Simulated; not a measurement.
# A free layer of SnSO, part 3 of 4

The task, for SnSO: relax the free sheet, then compute the sheet's bands, levels and charges.

DFT PBE+D3(BJ), scalar-relativistic, plane waves, PAW. The steps go on from the part before.

## (4) The relaxation

input.yaml

```yaml
crystal:
  lattice:
    - [3.4402991252, 0.0, 0.0]
    - [-1.7201495626, 2.979386439, 0.0]
    - [0.0, 0.0, 32.0]
  atoms:
    - { symbol: Sn, position: [0.0, 0.0, 0.506150306] }
    - { symbol: O, position: [0.3333333333, 0.6666666667, 0.5358362355] }
    - { symbol: S, position: [0.6666666667, 0.3333333333, 0.4580134585] }
  periodic: [true, true, false]
basis:
  ecutwfc: 420
kpoints:
  mp_grid: { grid: [9, 9, 1] }
hamiltonian:
  xc: pbe
  dispersion: d3bj
scf:
  occupations: { method: gaussian, width: 0.02 }
output:
  forces: true
  stress: true
  eigenvalues: true
  write_density: true
  write_potential: true
  elf: true
  volumetric_format: npy
relax:
  adjacent_minimum: "off"
  f_tol: 0.005
  max_steps: 80
  cell: { stress_2d_tol: 0.02 }
```

Started as:

```sh
dft run input.yaml --threads 1 --pin off --max-ram 3072MiB --backend cpu --events-out ev --progress --plain --runs-dir out
```

The log of the run:

```text
Warning: RAYON_NUM_THREADS=1 ignored (pool sized by the plan → 1); use --threads N
Engine: dft, x86_64-unknown-linux-gnu
Pseudopotentials: kind: paw
Pseudopotential: Sn, paw, valence charge 14, recommended cutoff 420 eV (normal), Sn.paw
Pseudopotential: O, paw, valence charge 6, recommended cutoff 420 eV (normal), O.paw
Pseudopotential: S, paw, valence charge 6, recommended cutoff 420 eV (normal), S.paw
Functional definition: PBE
  parameter kappa = 0.804
  parameter beta = 0.06672455060314922
  exchange = pbe_x(kappa = kappa, mu = beta*pi^2/3)
  correlation = pbe_c(beta = beta)
Crystal: 3 atoms, lattice volume = 327.999 Å³
Basis set: ecut = 420 eV, 6347 PW (Γ), exchange–correlation on 48×48×432 points (8 copies of the dense FFT grid, shifted against one another)
Bands: 17, of which v1, the nominal top of the filled ones, is band 13 counted from 1 (12 counted from 0)
Symmetry: 6 space group operations
Space group: P3m1 (ITA 156), of the structure as read, at distance tolerance 6.9e-5 Å
k-points: 12 of 81 (time reversal used)
Non-local potential: Sn, projectors of the file, l = 0: 2, l = 1: 2, l = 2: 2, l = 3: 2
Non-local potential: O, projectors of the file, l = 0: 2, l = 1: 2, l = 2: 1
Non-local potential: S, projectors of the file, l = 0: 2, l = 1: 2, l = 2: 2
PAW form: soft (Blöchl's): semilocal exchange-correlation on the pseudo side does not see the compensation charge
PAW one-centre angular grid: Sn, 590 points (default); XC on 64 Gauss nodes
PAW one-centre angular grid: O, 110 points (default); XC on 64 Gauss nodes
PAW one-centre angular grid: S, 110 points (default); XC on 64 Gauss nodes
Initial density: superposition of atomic densities (neutral atoms: chi_scale 0, normalization atom), corrected by the library's trained network
Initial wavefunctions: pseudopotential atomic-orbital guess
Functional: x = pbe(κ = 0.804, μ = 0.2195149727645171), c = pbe(β = 0.06672455060314922)
SCF iter   1: F=—  HF=-7494.030065 eV  |F-HF|=—  |Δ(HF+E_count)|=         —  Δρ=1.70e-3  dr2=1.57e-2  ethr=1.77e-3  ⟨swp⟩=15.8  Hψ=2163  notcnv=0
preconditioner: auto → Resta (q_TF=auto, 1.788 Å⁻¹)  ε∞=1.4  [insulator: Δε(μ)=0.928 eV  Ē_g=17.232 eV  σ=0.020 eV  W_gap=1.00  n_scr=18 (ndim 8)  ℏωp=10.5 eV  f_vac=0.810  D(μ)=0.00/eV (n_scr^D=0)  ε∞_Penn≈1.4  vacuum switching on, ρ_ref=2.2e-2 e/Å³]
SCF iter   2: F=—  HF=-7494.032866 eV  |F-HF|=—  |Δ(HF+E_count)|=   2.80e-3  Δρ=2.22e-3  dr2=4.43e-2  ethr=6.05e-5  ⟨swp⟩=5.8  Hψ=697  notcnv=0
SCF iter   3: F=—  HF=-7494.027920 eV  |F-HF|=—  |Δ(HF+E_count)|=   4.95e-3  Δρ=6.59e-4  dr2=4.00e-3  ethr=6.05e-5  ⟨swp⟩=5.4  Hψ=502  notcnv=0  defer=1
SCF iter   4: F=—  HF=-7494.027798 eV  |F-HF|=—  |Δ(HF+E_count)|=   1.22e-4  Δρ=1.84e-4  dr2=1.77e-4  ethr=1.54e-5  ⟨swp⟩=4.5  Hψ=421  notcnv=0
SCF iter   5: F=—  HF=-7494.027919 eV  |F-HF|=—  |Δ(HF+E_count)|=   1.20e-4  Δρ=4.56e-5  dr2=6.98e-6  ethr=6.80e-7  ⟨swp⟩=4.2  Hψ=540  notcnv=0
SCF iter   6: F=—  HF=-7494.027965 eV  |F-HF|=—  |Δ(HF+E_count)|=   4.69e-5  Δρ=1.45e-5  dr2=8.28e-7  ethr=2.68e-8  ⟨swp⟩=3.6  Hψ=507  notcnv=0
iter 7 did not close the SCF: its close was put off until two iterations running show no level that it waits for move by more than its bar (scf_convergence_deferred on its scf_iter line)
SCF iter   7: F=-7494.027967 eV  HF=-7494.027967 eV  |F-HF|=7.09e-8  |Δ(HF+E_count)|=   1.51e-6  Δρ=3.78e-6  dr2=3.49e-8  ethr=3.85e-10  ⟨swp⟩=19.8  Hψ=2651  notcnv=0
iter 8 did not close the SCF: its close was put off until two iterations running show no level that it waits for move by more than its bar (scf_convergence_deferred on its scf_iter line)
SCF iter   8: F=-7494.027967 eV  HF=-7494.027967 eV  |F-HF|=1.77e-8  |Δ(HF+E_count)|=   6.16e-8  Δρ=1.23e-6  dr2=2.66e-9  ethr=1.34e-10  ⟨swp⟩=12.6  Hψ=1849  notcnv=0
SCF iter   9: F=-7494.027967 eV  HF=-7494.027967 eV  |F-HF|=3.25e-9  |Δ(HF+E_count)|=   1.51e-8  Δρ=3.27e-7  dr2=2.57e-10  ethr=1.02e-11  ⟨swp⟩=9.5  Hψ=1569  notcnv=0
SCF 1 converged in 9 iterations: F = -7494.027967 eV  dr2 = 2.57e-10
relax step   1: F+E_penalty+E_count = -7494.02796704 eV  Δ(F+E_penalty+E_count) = +0.000e0 eV  max|allowed force component| = 6.101e-3 eV/Å  Δτ_max = 0.0000 Å  P = +0.006 N/m  Ω = 327.999 Å³  fix = [c, alpha, beta]  reactions: c +0.000 N/m  (9 SCF iters, dr2 threshold 1.00e-7 eV, accepted)
Crystal: 3 atoms, lattice volume = 327.947 Å³
Initial density: handed on by an earlier stage of this run
Initial wavefunctions: those handed on with the density
iter 1 solved again at ethr=2.10e-8 eV; its pass at ethr=3.10e-3 eV (dr2=5.47e-6 eV) is discarded
SCF iter   1: F=—  HF=-7494.027972 eV  |F-HF|=—  |Δ(HF+E_count)|=         —  Δρ=4.26e-5  dr2=5.96e-6  ethr=2.10e-8  ⟨swp⟩=3.6  Hψ=1617  notcnv=0
preconditioner: auto → Resta (q_TF=auto, 1.788 Å⁻¹)  ε∞=1.4  [insulator: Δε(μ)=0.834 eV  Ē_g=17.231 eV  σ=0.020 eV  W_gap=1.00  n_scr=18 (ndim 8)  ℏωp=10.5 eV  f_vac=0.811  D(μ)=0.00/eV (n_scr^D=0)  ε∞_Penn≈1.4  vacuum switching on, ρ_ref=2.2e-2 e/Å³]
SCF iter   2: F=—  HF=-7494.027987 eV  |F-HF|=—  |Δ(HF+E_count)|=   1.46e-5  Δρ=3.86e-5  dr2=1.36e-5  ethr=2.10e-8  ⟨swp⟩=2.7  Hψ=302  notcnv=0
SCF iter   3: F=—  HF=-7494.027988 eV  |F-HF|=—  |Δ(HF+E_count)|=   9.32e-7  Δρ=1.70e-5  dr2=1.83e-6  ethr=2.10e-8  ⟨swp⟩=2.7  Hψ=277  notcnv=0
SCF iter   4: F=—  HF=-7494.027984 eV  |F-HF|=—  |Δ(HF+E_count)|=   3.76e-6  Δρ=6.26e-6  dr2=1.36e-7  ethr=7.04e-9  ⟨swp⟩=2.0  Hψ=233  notcnv=0
SCF iter   5: F=—  HF=-7494.027984 eV  |F-HF|=—  |Δ(HF+E_count)|=   2.12e-8  Δρ=1.69e-6  dr2=7.24e-9  ethr=5.24e-10  ⟨swp⟩=3.3  Hψ=404  notcnv=0
SCF iter   6: F=-7494.027984 eV  HF=-7494.027984 eV  |F-HF|=9.57e-10  |Δ(HF+E_count)|=  1.49e-10  Δρ=5.79e-7  dr2=1.49e-9  ethr=8.95e-12  ⟨swp⟩=14.7  Hψ=1862  notcnv=0
SCF 2 converged in 6 iterations: F = -7494.027984 eV  dr2 = 1.49e-9
relax step   2: F+E_penalty+E_count = -7494.02798422 eV  Δ(F+E_penalty+E_count) = -1.719e-5 eV  max|allowed force component| = 4.899e-3 eV/Å  Δτ_max = 0.0009 Å  P = -0.002 N/m  Ω = 327.947 Å³  energy of the carried Pulay correction = +1.651e-5 eV  fix = [c, alpha, beta]  reactions: c -0.000 N/m  (6 SCF iters, dr2 threshold 2.33e-9 eV, accepted)
Initial wavefunctions: pseudopotential atomic-orbital guess (no wavefunctions were taken with the density)
iter 1 solved again at ethr=1.66e-6 eV; its pass at ethr=3.10e-3 eV (dr2=4.31e-4 eV) is discarded
SCF iter   1: F=—  HF=-7494.027942 eV  |F-HF|=—  |Δ(HF+E_count)|=         —  Δρ=1.59e-6  dr2=7.94e-9  ethr=1.66e-6  ⟨swp⟩=4.9  Hψ=2920  notcnv=0
eigensolver tolerance schedule: the retry pair's looser diagonalisation over-reported the residual by 54301.86 of it (diagonalisation noise at an unbounded share of the residual, at the tolerance the schedule requests for it); recorded, not acted on — ethr = c·dr2/N_el stays at c = 1.0e-1
preconditioner: auto → Resta (q_TF=auto, 1.788 Å⁻¹)  ε∞=1.4  [insulator: Δε(μ)=0.833 eV  Ē_g=17.231 eV  σ=0.020 eV  W_gap=1.00  n_scr=18 (ndim 8)  ℏωp=10.5 eV  f_vac=0.811  D(μ)=0.00/eV (n_scr^D=0)  ε∞_Penn≈1.4  vacuum switching on, ρ_ref=2.2e-2 e/Å³]
SCF iter   2: F=—  HF=-7494.027953 eV  |F-HF|=—  |Δ(HF+E_count)|=   1.12e-5  Δρ=1.27e-6  dr2=1.54e-8  ethr=3.06e-11  ⟨swp⟩=6.6  Hψ=885  notcnv=0
SCF iter   3: F=—  HF=-7494.027953 eV  |F-HF|=—  |Δ(HF+E_count)|=   2.48e-9  Δρ=8.18e-7  dr2=2.18e-9  ethr=3.06e-11  ⟨swp⟩=3.0  Hψ=312  notcnv=0
SCF iter   4: F=—  HF=-7494.027953 eV  |F-HF|=—  |Δ(HF+E_count)|=  2.33e-10  Δρ=4.77e-7  dr2=7.53e-10  ethr=8.37e-12  ⟨swp⟩=2.8  Hψ=296  notcnv=0
SCF iter   5: F=—  HF=-7494.027953 eV  |F-HF|=—  |Δ(HF+E_count)|=  3.91e-11  Δρ=1.69e-7  dr2=7.21e-11  ethr=2.89e-12  ⟨swp⟩=3.3  Hψ=382  notcnv=0
SCF iter   6: F=—  HF=-7494.027953 eV  |F-HF|=—  |Δ(HF+E_count)|=  1.55e-11  Δρ=6.50e-8  dr2=1.68e-11  ethr=1.00e-12  ⟨swp⟩=2.4  Hψ=290  notcnv=0
SCF iter   7: F=-7494.027953 eV  HF=-7494.027953 eV  |F-HF|=5.46e-12  |Δ(HF+E_count)|=  8.19e-12  Δρ=2.49e-8  dr2=2.23e-12  ethr=1.00e-12  ⟨swp⟩=10.7  Hψ=1590  notcnv=0
SCF 3 converged in 7 iterations: F = -7494.027953 eV  dr2 = 2.23e-12
relax step   3: F+E_penalty+E_count = -7494.02795267 eV  Δ(F+E_penalty+E_count) = +3.155e-5 eV  max|allowed force component| = 4.858e-3 eV/Å  Δτ_max = 0.0000 Å  P = -0.002 N/m  Ω = 327.947 Å³  fix = [c, alpha, beta]  reactions: c -0.000 N/m  stress off target by 2.19e-3 N/m on what of the cell is left free  SCF on the basis re-selected at this cell (its energy is not comparable with the rows above)  (7 SCF iters)
basis re-selected at this cell: Δ(F+E_penalty+E_count) = +3.155e-5 eV, ΔP = -0.000 N/m vs the last step (what re-selecting the basis moved, of the pressure what is left beyond the Pulay correction that the steps carried, after the strain that the cell walked since its last selection, with what the two solves' SCF thresholds leave and, on support functions, any second-order correction that the steps lacked; it is no measure of the basis error at this ecutwfc). This SCF's stress stands 2.19e-3 N/m from its target on what of the cell is left free (relax.cell.stress_2d_tol is 2.00e-2 N/m) and its largest allowed force component is 4.86e-3 eV/Å (relax.f_tol is 5.00e-3 eV/Å): within both
WARN: The output density's exchange-correlation potential varies sharply where the density is thin. Do not read a vacuum level from v_tot or v_xc, or from such a field of the output density. On a cell that repeats whose density bears no net charge and no dipole along the vacuum's axis use v_es (v_loc + v_h of the components); under efield.dipole_correction with no amplitude use v_es + v_field, which holds any external_charges[].barrier, or the levels of the report's work_function block, which leave it out; under a non-zero efield.amplitude the vacuum is tilted and has no level; on a cell that repeats and bears such a dipole with no correction it is tilted too, and efield.dipole_correction with no amplitude gives each side of its ramp a level where efield: is served; in a cell that repeats whose density bears a net charge (total_charge, or a fill off its count) it is curved and has none; of a slab under crystal.periodic whose density bears no net charge use v_es, which has a level on each side, short of where the two are joined; of another it falls or rises all the way out and has none; of a slab beside external_charges read slab_vacuum_level instead, which it has where they leave it neutral. The grid or the basis barely resolves most such structure, and the values can differ between equally converged runs; as a rule a tighter scf.convergence.dr2_threshold does not remove it. Where the density itself ripples (under the LDA too) a higher basis.ecutwfc lessens it. The files hold the spikes' plane waves up to the density's cutoff. Files: v_tot_of_output_density and the like, and their columns of v_z.tsv (output.write_potential); v_xc_of_output_density and the like, and their columns of v_comp_z.tsv (output.write_potential_components). Measured: with its Gaussian average of σ = 0.25 Å subtracted twice, the exchange-correlation potential is over 0.1 eV at 23 of the grid points where the equally averaged density (valence and model cores) is under 1e-3 e/Å³, and 0.177 eV at the most among them, at an averaged density of 1.3e-6 e/Å³. The input density's (outcome.potential() and, of a run that writes arrays, v_tot and v_xc) is over 0.1 eV, so measured, at 23 points of its own thin density, 0.177 eV at the most. See output.write_potential in the manual, Limitations
SCF converged after 7 iterations
Free energy (F): -7494.027953 eV
Harris-Foulkes:  -7494.027953 eV  (|F-HF|=5.46e-12)
Internal energy: -7494.027953 eV  (E = F + TS)
E sigma→0 (E₀):  -7494.027953 eV
Fermi energy:    -5.902326 eV
--- Per-component energies (eV) ---
  E_band       = -474.948544
  E_kinetic    = 468.485919
  E_local      = -42229.118338  (includes V_loc(G=0)·N_el)
  E_nonlocal   = 46.650648
  E_hartree    = 20960.806039
  E_xc         = -550.926032
  E_vxc        = -274.979679  (∫ρ·V_xc dr)
  E_paw        = -4902.160338  (= ΣΔE_a)
  E_vpaw       = -407.601529  (= ΣTr[D̂ρ^β])
  E_aug_tail   = 0.002368  (compensation charges beyond the density's cutoff)
  E_ewald      = 18712.761550
  E_disp       = -0.529767  (pairwise vdW)
  E_smearing   = -0.000000  (= −TS)
  E_closure    = -0.000000  (closes the sum)
  Σ components = -7494.027953   (vs F -7494.027953, Δ=0.00e0)
--- Forces (eV/Å), atoms counted from 1 ---
  atom   1  Sn     0.00000000     0.00000000    -0.00280946
  atom   2  O     -0.00000000     0.00000000    -0.00204706
  atom   3  S     -0.00000000     0.00000000     0.00485812
  max |Σ_I F_I| component: 1.61e-6 eV/Å
--- 2D stress c σ (N/m, compression-positive) ---
       -0.002193      -0.000000      -0.000000
       -0.000000      -0.002193      -0.000000
       -0.000000      -0.000000      -0.000000
  P = ½ c Tr σ = -0.0022 N/m
--- Band table (eV; the first three rows and the last of 12) ---
  k-point 0: bands = ["-27.6516", "-27.6021", "-27.6021", "-27.5085", "-27.5085", "-24.5041", "-19.5541", "-11.7062", "-9.0334", "-9.0334", "-8.0201", "-6.3191", "-6.3191", "-5.4859", "-1.6665 (-1.6665°)", "-0.4324", "-0.2204"]
  k-point 1: bands = ["-27.6747", "-27.5980", "-27.5889", "-27.5179", "-27.5079", "-24.4081", "-19.4099", "-11.7997", "-9.4376", "-9.1633", "-7.9226", "-7.0998", "-6.4373", "-5.0066", "-1.2879 (-1.2879°)", "-0.3482", "-0.0591"]
  k-point 2: bands = ["-27.7559", "-27.5729", "-27.5642", "-27.5304", "-27.4970", "-24.1535", "-19.0139", "-12.2200", "-10.0844", "-9.4846", "-8.3601", "-7.7501", "-6.6845", "-4.2082", "-1.7164", "0.0695", "0.5748"]
  k-point 11: bands = ["-27.8513", "-27.6371", "-27.5177", "-27.5029", "-27.4954", "-23.4232", "-17.7135", "-13.8568", "-11.1476", "-10.4456", "-10.0698", "-7.8591", "-7.4072", "-3.3909", "-0.3466", "0.6387", "0.7560"]
  ° read free of the cell's end (the report's vacuum.weakly_bound_levels)
--- Relaxed structure (2 steps of the walk, 2 accepted, 1 SCFs on fresh bases) ---
  F+E_penalty+E_count = -7494.02795267 eV   max|allowed force component| = 4.858e-3 eV/Å   (the final SCF, on the basis selected at the relaxed cell)
  cell:  # Å, volume = 327.9472 Å³
    - [3.4400254528490777, 0.0, -3.378144260537011e-83]
    - [-1.7200127264245388, 2.979149431832369, -7.11202419314502e-84]
    - [-3.142186548433813e-82, -2.578006819817345e-82, 32.0]
  atoms:
    - { symbol: Sn, position: [5.056737140968296e-21, 1.4447820402767342e-21, 0.5061539408811703] }
    - { symbol: O, position: [0.3333333333333333, 0.6666666666666666, 0.5358593561823126] }
    - { symbol: S, position: [0.6666666666666667, 0.3333333333333333, 0.45798670293651716] }
```

It took 14 s on 1 thread of an x86-64 CPU, shared host; peak memory 0.51 GiB.

The steps of the relaxation:

```
step  energy from step 1 (eV/cell)  largest force component (eV/Å)
   1                        0.0000                          0.0061
   2                        0.0000                          0.0049
   3                        0.0000                          0.0049
```

Step 1 is the start. Step 3 repeats the geometry before it on a plane-wave basis chosen anew for that cell, so its energy need not be comparable with the rows above.

|  | before | after | change |
| --- | --- | --- | --- |
| a (Å) | 3.440 | 3.440 | -0.0 % |
| b (Å) | 3.440 | 3.440 | -0.0 % |
| γ (°) | 120.00 | 120.00 | +0.0 % |
| thickness between outer atoms (Å) | 2.490 | 2.492 | +0.1 % |

From the log: gap on the mesh 0.83 eV; ionisation potential 6.38 eV (top face), 6.26 eV (bottom face); electron affinity 5.55 eV (top face), 5.42 eV (bottom face).

Density in a lattice plane of the grid's cell (edges 3.44 and 32.00 Å, at 0.000 of the third edge), which holds Sn.

Ten even steps from '0' (0.00 e/Å³) to '9' (13.95 e/Å³):
```
000000
000000
000000
000000
000000
000000
000000
000000
000000
920002
000000
000000
000000
000000
000000
000000
000000
000000
000000
000000
```
Columns run along the first of these edges and rows up along the second, over one cell in 6 and 20 even steps from the bottom left corner. Atoms in the plane (fractional): Sn at (0.00, 0.51).

ELF in the same plane.

Values, 12 rows by 6 columns:
```
0.00 0.00 0.00 0.00 0.00 0.00
0.00 0.00 0.00 0.00 0.00 0.00
0.00 0.00 0.00 0.00 0.00 0.00
0.00 0.00 0.00 0.00 0.00 0.00
0.00 0.01 0.05 0.09 0.05 0.01
0.00 0.12 0.19 0.13 0.19 0.12
0.01 0.03 0.29 0.50 0.29 0.03
0.00 0.00 0.00 0.00 0.00 0.00
0.00 0.00 0.00 0.00 0.00 0.00
0.00 0.00 0.00 0.00 0.00 0.00
0.00 0.00 0.00 0.00 0.00 0.00
0.00 0.00 0.00 0.00 0.00 0.00
```
Columns run along the first of these edges and rows up along the second, over one cell in 6 and 12 even steps from the bottom left corner. Atoms in the plane (fractional): Sn at (0.00, 0.51).

Both are smooth fields of the valence electrons: close to the nuclei they are not physical.

Outside the cores ELF peaks at 0.92 beside S, off the lines to its neighbours, 0.9 Å from S; 0.89 beside O, off the lines to its neighbours, 0.7 Å from O; 0.88 on the S–Sn line, 0.8 Å from S.

## (5) Changing settings: symmetry.detect false, xc_grid 3

input.yaml

```yaml
crystal:
  lattice:
    - [3.4400254528, 0.0, 0.0]
    - [-1.7200127264, 2.9791494318, 0.0]
    - [0.0, 0.0, 32.0]
  atoms:
    - { symbol: Sn, position: [0.0, 0.0, 0.5061539409] }
    - { symbol: O, position: [0.3333333333, 0.6666666667, 0.5358593562] }
    - { symbol: S, position: [0.6666666667, 0.3333333333, 0.4579867029] }
  periodic: [true, true, false]
  symmetry: { detect: false }
basis:
  ecutwfc: 420
  xc_grid: 3
kpoints:
  mp_grid: { grid: [9, 9, 1] }
hamiltonian:
  xc: pbe
  dispersion: d3bj
scf:
  occupations: { method: gaussian, width: 0.02 }
output:
  forces: true
  eigenvalues: true
  stress: true
```

Started as:

```sh
dft run input.yaml --threads 1 --pin off --max-ram 3072MiB --backend cpu --events-out ev --progress --plain --runs-dir out
```

The log of the run, shortened:

```text
Warning: RAYON_NUM_THREADS=1 ignored (pool sized by the plan → 1); use --threads N
[...]
[... 5 set-up lines as earlier in the session ...]
[...]
Crystal: 3 atoms, lattice volume = 327.947 Å³
[...]
--- 2D stress c σ (N/m, compression-positive) ---
       -0.002180      -0.000000       0.000000
       -0.000000      -0.002181       0.000000
        0.000000       0.000000       0.000000
  P = ½ c Tr σ = -0.0022 N/m
--- Band table (eV; the first three rows and the last of 41) ---
  k-point 0: bands = ["-27.6515", "-27.6021", "-27.6021", "-27.5085", "-27.5085", "-24.5039", "-19.5539", "-11.7061", "-9.0333", "-9.0333", "-8.0200", "-6.3190", "-6.3190", "-5.4858", "-1.6664 (-1.6664°)", "-0.4313", "-0.2204"]
[...]
  ° read free of the cell's end (the report's vacuum.weakly_bound_levels)
```

It took 12 s on 1 thread of an x86-64 CPU, shared host; peak memory 0.67 GiB.

```
    run     ending  energy change  gap (eV)  force (eV/Å)  cycles  time
 step 4  converged              0      0.83          0.00       -  14 s
variant  converged   0.0 meV/atom      0.83          0.00       8  12 s
```

Changing the use of symmetry and numerical grids hardly moves the energy: 0.0 meV/atom.

(Continued in part 4 of 4.)
